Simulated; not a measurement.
# CH6SeSn: vertical spin-state energies in Python

Which spin state of CH6SeSn lies lowest at this geometry? A script is to give vertical spin-state energies; the system is CH6SeSn. SMILES: [CH3][SnH2][SeH].

Program: an electronic-structure code, driven from Python. Level of theory: B3LYP/def2-SVP. These are calculated values, not measurements.

## 1. Starting point

Bond lengths: C1–Sn2 2.088 Å, Sn2–Se3 2.534 Å, C1–H4 1.159 Å, C1–H5 1.146 Å, C1–H6 1.135 Å, Sn2–H7 1.724 Å, Sn2–H8 1.784 Å, Se3–H9 1.517 Å. Angles: C1–Sn2–Se3 108.9°, C1–Sn2–H7 110.8°, C1–Sn2–H8 107.8°, Se3–Sn2–H7 109.1°, Se3–Sn2–H8 109.9°, H7–Sn2–H8 110.3°, Sn2–C1–H4 112.2°, Sn2–C1–H5 110.7°, Sn2–C1–H6 112.8°, H4–C1–H5 109.6°, H4–C1–H6 107.5°, H5–C1–H6 103.7°, Sn2–Se3–H9 93.3°.

No structure file is read: the coordinates are typed or built in the script.

## 2. Script

The input, ch6sesn.py:

```python
import dft as az

BASIS_SET = "def2-SVP"
FUNCTIONAL = "B3LYP"

GEOMETRY = """
C    -0.14640    1.09200   -0.70100
Sn    0.31270   -0.87690   -0.17760
Se    0.59050   -1.01270    2.33770
H     0.69520    1.83130   -0.40440
H    -1.13390    1.41930   -0.21950
H    -0.33420    1.21850   -1.81270
H    -0.94550   -1.94920   -0.66550
H     1.84420   -1.31340   -0.98230
H    -0.79420   -0.45510    2.60810
"""


def main() -> None:
    system = az.Crystal.molecule()
    for line in GEOMETRY.strip().splitlines():
        symbol, *xyz = line.split()
        system = system.atom(symbol, [float(v) for v in xyz])

    calculation = system.calculation().basis(gaussian=BASIS_SET).functional(FUNCTIONAL)
    found = {}
    for unpaired in [0, 2, 4]:
        rep = calculation.spin("collinear", total=unpaired).run(threads=1, backend="cpu").report
        s = unpaired / 2
        found[unpaired] = rep["free_energy_ev"]
        print(f"2S+1 = {unpaired + 1}: E = {found[unpaired]:.5f} eV, <S^2> = {abs(rep['mean_field']['state']['spin_squared']):.3f} (pure state {s * (s + 1):.2f})")
    lowest = min(found, key=found.get)
    for unpaired, e in found.items():
        print(f"multiplicity {unpaired + 1}: {23.060548 * (e - found[lowest]):.1f} kcal/mol above the lowest")


if __name__ == "__main__":
    main()
```

## 3. What the engine is handed

The engine receives this input (first run):

```yaml
crystal:
  periodic: [false, false, false]
  atoms:
    - { symbol: C, position_ang: [-0.1464, 1.092, -0.701] }
    - { symbol: Sn, position_ang: [0.3127, -0.8769, -0.1776] }
    - { symbol: Se, position_ang: [0.5905, -1.0127, 2.3377] }
    - { symbol: H, position_ang: [0.6952, 1.8313, -0.4044] }
    - { symbol: H, position_ang: [-1.1339, 1.4193, -0.2195] }
    - { symbol: H, position_ang: [-0.3342, 1.2185, -1.8127] }
    - { symbol: H, position_ang: [-0.9455, -1.9492, -0.6655] }
    - { symbol: H, position_ang: [1.8442, -1.3134, -0.9823] }
    - { symbol: H, position_ang: [-0.7942, -0.4551, 2.6081] }
basis:
  gaussian:
    orbitals: def2-SVP
hamiltonian:
  xc: b3lyp
magnetization:
  spin_polarized: true
  initial_magnetization: 0.0
```

## 4. The run

Launch:

```console
$ python ch6sesn.py
```

The log of the run:

```text
2S+1 = 1: E = -72310.20958 eV, <S^2> = 0.000 (pure state 0.00)
2S+1 = 3: E = -72305.55446 eV, <S^2> = 2.003 (pure state 2.00)
2S+1 = 5: E = -72299.64836 eV, <S^2> = 6.005 (pure state 6.00)
multiplicity 1: 0.0 kcal/mol above the lowest
multiplicity 3: 107.3 kcal/mol above the lowest
multiplicity 5: 243.5 kcal/mol above the lowest
```

Run time: 79 s. Hardware: 1 thread of Arm Neoverse N1, shared host; peak memory 0.4 GiB.

## 5. Inputs of later runs

The engine's inputs for the other runs:

Run 2, against run 1:

```diff
@@ -20 +20 @@
-  initial_magnetization: 0.0
+  initial_magnetization: 2.0
```

Run 3, against run 1:

```diff
@@ -20 +20 @@
-  initial_magnetization: 0.0
+  initial_magnetization: 4.0
```

## 6. The runs side by side

The 3 runs, in the order started:

```csv
run,2S+1,energy from run 1 (eV),<S²>,SCF cycles,CPU time (s)
1,1,0.0000,0.00,17,12
2,3,4.6551,2.00,58,33
3,5,10.5612,6.00,60,33
```

## 7. What came out

| quantity | value |
| --- | --- |
| runs compared | 3 |
| lowest | run 1 (2S+1 = 1) |
| next above it by | 4.655 eV |

What this shows: In order: multiplicity 1 (+0.00 eV), multiplicity 3 (+4.66 eV) and multiplicity 5 (+10.56 eV), all at the one geometry. Caveats:
- The geometry is a force-field or estimated start, not a minimum of this method, and the basis set is short of its limit. All parts are taken at fixed geometry, without zero-point energy.
- def2 sets replace the cores of elements past krypton by effective core potentials.
- b3lyp holds the VWN-RPA fit, as in Gaussian; the form of ORCA and Turbomole is b3lyp5.
- Spin-orbit coupling, which mixes and shifts the spin states of heavy atoms, is left out.
